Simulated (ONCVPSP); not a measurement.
# How the radius of the f waves shapes an ONCV potential for As, part 2 of 3

One potential is built and tested. Then the radius of the f waves is changed, to learn what it costs or gains.

ONCVPSP 4.0.1; first potential PBEsol, scalar-relativistic. Step numbers count through all parts.

## 6. Variant: radius of the f waves (bohr) = 2

Contents of As.dat:

```
# ATOM AND REFERENCE CONFIGURATION
# atsym  z   nc   nv     iexc    psfile
  As 33.00    5    3  -116133      upf
#
#   n    l    f
    1    0    2.00
    2    0    2.00
    2    1    6.00
    3    0    2.00
    3    1    6.00
    3    2   10.00
    4    0    2.00
    4    1    2.00
#
# PSEUDOPOTENTIAL AND OPTIMIZATION
# lmax
    3
#
#   l,   rc,      ep,       ncon, nbas, qcut
    0    1.60    0.00    4    7    4.30
    1    2.00    0.00    4    8    3.90
    2    0.90    0.00    4    9   14.00
    3    2.00    0.07    4    8    5.70
#
# LOCAL POTENTIAL
# lloc, lpopt,  rc(5),   dvloc0
    4    5    0.85    0.00
#
# VANDERBILT-KLEINMAN-BYLANDER PROJECTORs
# l, nproj, debl
    0    1    1.30
    1    2    1.30
    2    2    0.50
    3    3    2.70
#
# MODEL CORE CHARGE
# icmod, fcfact, rcfact
    1    0.40    0.00
#
# LOG DERIVATIVE ANALYSIS
# epsh1, epsh2, depsh
   -3.00    5.00    0.02
#
# OUTPUT GRID
# rlmax, drl
    6.00    0.01
#
# TEST CONFIGURATIONS
# ncnf
    4
# nvcnf
#   n    l    f
    3
    3    2   10.00
    4    0    2.00
    4    1    3.00
#
    3
    3    2   10.00
    4    0    2.00
    4    1    1.00
#
    3
    3    2   10.00
    4    0    2.00
    4    1    0.00
#
    3
    3    2    9.00
    4    0    2.00
    4    1    4.00
#
```

Started as:

```bash
$ oncvpsp.x < As.dat > As.out
```

Output in As.out (without the consistency checks and plot data):

```text
ONCVPSP  (Optimized Norm-Conservinng Vanderbilt PSeudopotential)
scalar-relativistic version 4.0.1

[... all-electron levels as in step 2 ...]

Begin loop to  construct optimized pseudo wave functions
and semi-local pseudopoentials for all angular momenta

Calculating optimized projector #   1

 for l=   0

    Fraction of norm inside rc  0.376204
    Optimizing pswf for qcut=   4.31 a_B^-1,  ecut=   9.29 Ha
    Residual kinetic energy error=  1.87D-03 Ha

    Energy error per electron        Cutoff
         Ha          eV             Ha
         0.01000     0.27211        7.01
         0.00100     0.02721       11.03
         0.00010     0.00272       36.95
         0.00001     0.00027       46.12

   Wellstate for l =  1  n =  5
     eigenvalue =   0.8092
     asymptotic potential =   1.3092
     half-point radius =  3.2053

Calculating optimized projector #   1

 for l=   1

    Fraction of norm inside rc  0.411107
    Optimizing pswf for qcut=   3.90 a_B^-1,  ecut=   7.59 Ha
    Residual kinetic energy error=  6.53D-04 Ha

    Energy error per electron        Cutoff
         Ha          eV             Ha
         0.01000     0.27211        2.46
         0.00100     0.02721        6.61
         0.00010     0.00272       31.81
         0.00001     0.00027       50.56

Calculating optimized projector #   2

 for l=   1

    Fraction of norm inside rc  0.220170
    Optimizing pswf for qcut=   3.90 a_B^-1,  ecut=   7.59 Ha
    Residual kinetic energy error=  1.98D-03 Ha

    Energy error per electron        Cutoff
         Ha          eV             Ha
         0.01000     0.27211        4.23
         0.00100     0.02721        8.49
         0.00010     0.00272       20.22
         0.00001     0.00027       47.70

WARNING wellstate: negative energy specified for n= 4 l=  2
WARNING scattering state with energy  0.25000000
WARNING will be used for the first projector

   Wellstate for l =  2  n =  4
     eigenvalue =   0.2500
     asymptotic potential =   0.7500
     half-point radius =  3.0015

Calculating optimized projector #   1

 for l=   2

    Fraction of norm inside rc  0.788328
    Optimizing pswf for qcut=  14.01 a_B^-1,  ecut=  98.19 Ha
    Residual kinetic energy error=  1.38D-03 Ha

    Energy error per electron        Cutoff
         Ha          eV             Ha
         0.01000     0.27211       85.64
         0.00100     0.02721      104.30
         0.00010     0.00272      364.19
         0.00001     0.00027      478.67

Calculating optimized projector #   2

 for l=   2

    Fraction of norm inside rc  0.040025
    Optimizing pswf for qcut=  14.01 a_B^-1,  ecut=  98.19 Ha
    Residual kinetic energy error=  2.46D-04 Ha

    Energy error per electron        Cutoff
         Ha          eV             Ha
         0.01000     0.27211       72.45
         0.00100     0.02721       89.55
         0.00010     0.00272      109.16
         0.00001     0.00027      224.00

   Wellstate for l =  3  n =  4
     eigenvalue =   0.0700
     asymptotic potential =   0.5700
     half-point radius = 11.8731

   Wellstate for l =  3  n =  6
     eigenvalue =   2.7700
     asymptotic potential =   3.2700
     half-point radius =  4.0547

   Wellstate for l =  3  n =  7
     eigenvalue =   5.4700
     asymptotic potential =   5.9700
     half-point radius =  3.5807

Calculating optimized projector #   1

 for l=   3

    Fraction of norm inside rc  0.003066
    Optimizing pswf for qcut=   5.70 a_B^-1,  ecut=  16.22 Ha
    Residual kinetic energy error=  6.72D-07 Ha

    Energy error per electron        Cutoff
         Ha          eV             Ha
         0.01000     0.27211        1.02
         0.00100     0.02721        2.79
         0.00010     0.00272        6.81
         0.00001     0.00027       11.50

Calculating optimized projector #   2

 for l=   3

    Fraction of norm inside rc  0.179654
    Optimizing pswf for qcut=   5.70 a_B^-1,  ecut=  16.22 Ha
    Residual kinetic energy error=  3.81D-03 Ha

    Energy error per electron        Cutoff
         Ha          eV             Ha
         0.01000     0.27211       14.11
         0.00100     0.02721       20.16
         0.00010     0.00272       70.94
         0.00001     0.00027       84.91

Calculating optimized projector #   3

 for l=   3

    Fraction of norm inside rc  0.144799
    Optimizing pswf for qcut=   5.70 a_B^-1,  ecut=  16.22 Ha
    Residual kinetic energy error=  5.00D-02 Ha

    Energy error per electron        Cutoff
         Ha          eV             Ha
         0.01000     0.27211       20.16
         0.00100     0.02721       33.20
         0.00010     0.00272       68.94
         0.00001     0.00027      107.17

Construct Vanderbilt / Kleinmman-Bylander projectors

B matrix Hermiticity error, ll=   1
   1   2    8.5184E-05

  Orthonormal projector coefficients  7.1632E+00  7.0467E-01

B matrix Hermiticity error, ll=   2
   1   2    2.9701E-04

  Orthonormal projector coefficients -1.9492E+01 -6.9513E+00

B matrix Hermiticity error, ll=   3
   1   2   -8.1573E-06
   1   3    1.2436E-06
   2   3    8.2551E-05

  Orthonormal projector coefficients  5.6779E+00 -5.0788E+00 -2.1509E+00

Model core correction analysis
  based on d2Exc/dn_idn_j

d2excae - all-electron derivatives

   -3.588758D-02   -6.306004D-03   -3.490592D-03
   -6.437534D-03   -2.524111D-02   -1.637003D-02
   -3.650427D-03   -1.745069D-02   -1.180176D-02

d2excps - pseudofunction derivatives with no core correction

   -5.726894D-02   -6.801558D-03   -3.760410D-03
   -6.933114D-03   -2.640260D-02   -1.674070D-02
   -3.920410D-03   -1.782287D-02   -1.179481D-02

rms 2nd derivative error    7.144727E-03

Polynomial model core charge

d2excps - pseudofunction derivatives with core correction

   -4.339858D-02   -5.867589D-03   -3.244743D-03
   -5.999062D-03   -2.547495D-02   -1.632508D-02
   -3.404519D-03   -1.740571D-02   -1.162876D-02

rms 2nd derivative error    2.516811E-03

Pseudoatom total energy -109.447039

Diagnostic tests using Vanderbilt-Kleinman-Bylander pseudopotentials
  1 or more projectors used as specified by nproj input data

   l    rcore       rmatch      e in        delta e   norm test  slope test

   0   1.6030637   1.6517362  -0.8592881  -0.0000040   1.0000002   1.0000593

   1   2.0002122   2.0609429  -0.4908443  -0.0000009   1.0000285   1.0000483
   1   2.0002122   2.0609429   0.8091557   0.0000001   1.0001791   1.0001791

   2   0.9027025   0.9301105  -1.8524255  -0.0000354   1.0002483   1.0002831
   2   0.9027025   0.9301105   0.2500000  -0.0000095   1.0004726   1.0004726

   3   2.0002122   2.0609429   0.0700000   0.0000125   1.0000399   1.0000399
   3   2.0002122   2.0609429   2.7700000   0.0000053   1.0001347   1.0001347
   3   2.0002122   2.0609429   5.4700000   0.0001292   1.0002502   1.0002502

 Testing for bound ghosts
   n   l    E NL Schr. Eq   E Basis Diag.   E Cutoff

       0                       -7.024049     48.62  WARNING - GHOST(-)
   1   0       -0.859292       -0.855645     48.62

   2   1       -0.490845       -0.487976     75.29

   3   2       -1.852461       -1.849686    544.25

   4   3       -0.033221        0.258597    122.27

 Testing for highly-localized positive-energy ghosts
       l    <radius>/rc     E Basis Diag.   E Cutoff

       1        0.481314        3.082632     75.29  WARNING - GHOST(+)

Test configuration 0

   n   l     f        eae           eps        diff
   1   0  2.0000 -430.70007122
   2   0  2.0000  -54.95402540
   2   1  6.0000  -48.24525576
   3   0  2.0000   -7.33851464
   3   1  6.0000   -5.26437289
   3   2 10.0000   -1.85242548   -1.85246086   -3.54D-05
   4   0  2.0000   -0.85928805   -0.85929205   -4.00D-06
   4   1  2.0000   -0.49084431   -0.49084525   -9.42D-07

    Total energies and differences
      AE_ref= -2.25887006D+03  AE_tst= -2.25887006D+03  dif=  0.00D+00
      PS_ref= -1.09447039D+02  PS_tst= -1.09447039D+02  dif= -5.68D-14
      PSP excitation error=  5.68D-14

Test configuration 1

   n   l     f        eae           eps        diff
   1   0  2.0000 -430.33645609
   2   0  2.0000  -54.59333899
   2   1  6.0000  -47.88418540
   3   0  2.0000   -6.97891045
   3   1  6.0000   -4.90480894
   3   2 10.0000   -1.49359592   -1.49514963   -1.55D-03
   4   0  2.0000   -0.53298506   -0.53299433   -9.28D-06
   4   1  3.0000   -0.19096982   -0.19095957    1.02D-05

    Total energies and differences
      AE_ref= -2.25887006D+03  AE_tst= -2.25920662D+03  dif= -3.37D-01
      PS_ref= -1.09447039D+02  PS_tst= -1.09783637D+02  dif= -3.37D-01
      PSP excitation error=  3.79D-05

Test configuration 2

   n   l     f        eae           eps        diff
   1   0  2.0000 -431.13499770
   2   0  2.0000  -55.38271398
   2   1  6.0000  -48.67472718
   3   0  2.0000   -7.76472608
   3   1  6.0000   -5.69044012
   3   2 10.0000   -2.27687320   -2.27417791    2.70D-03
   4   0  2.0000   -1.23077025   -1.23091078   -1.41D-04
   4   1  1.0000   -0.83408751   -0.83423983   -1.52D-04

    Total energies and differences
      AE_ref= -2.25887006D+03  AE_tst= -2.25821072D+03  dif=  6.59D-01
      PS_ref= -1.09447039D+02  PS_tst= -1.08787541D+02  dif=  6.59D-01
      PSP excitation error= -1.55D-04

Test configuration 3

   n   l     f        eae           eps        diff
   1   0  2.0000 -431.62955638
   2   0  2.0000  -55.86714637
   2   1  6.0000  -49.16040720
   3   0  2.0000   -8.24496908
   3   1  6.0000   -6.17039399
   3   2 10.0000   -2.75414620   -2.74762900    6.52D-03
   4   0  2.0000   -1.63395919   -1.63459879   -6.40D-04

    Total energies and differences
      AE_ref= -2.25887006D+03  AE_tst= -2.25719190D+03  dif=  1.68D+00
      PS_ref= -1.09447039D+02  PS_tst= -1.07768213D+02  dif=  1.68D+00
      PSP excitation error= -6.62D-04

Test configuration 4

   n   l     f        eae           eps        diff
   1   0  2.0000 -430.80860478
   2   0  2.0000  -55.11584527
   2   1  6.0000  -48.40251638
   3   0  2.0000   -7.39720024
   3   1  6.0000   -5.31435743
   3   2  9.0000   -1.88598438   -1.91982815   -3.38D-02
   4   0  2.0000   -0.61574159   -0.61260636    3.14D-03
   4   1  4.0000   -0.23746605   -0.23635546    1.11D-03

    Total energies and differences
      AE_ref= -2.25887006D+03  AE_tst= -2.25773315D+03  dif=  1.14D+00
      PS_ref= -1.09447039D+02  PS_tst= -1.08292065D+02  dif=  1.15D+00
      PSP excitation error= -1.81D-02
```

It took 10 s on 1 thread, shared host.

The projector energies used in the d channel were -1.852, 0.250 Ha; the program set a typed value aside.

Excitation and ionisation energies from 3d10 4s2 4p2, with the error of the potential.

| valence configuration | charge | ΔE all-electron (eV) | error AE − PS (meV) |
| --- | --- | --- | --- |
| 3d10 4s2 4p3 | 0 | -9.158 | +1.0 |
| 3d10 4s2 4p1 | +2 | 17.942 | -4.2 |
| 3d10 4s2 4p0 | +3 | 45.665 | -18 |
| 3d9 4s2 4p4 | 0 | 30.936 | -493 |

With this change the loose cutoff stays at 104 Ha, the largest test error stays at -493 meV and a bound ghost remains (s).

(Continued in part 3 of 3.)
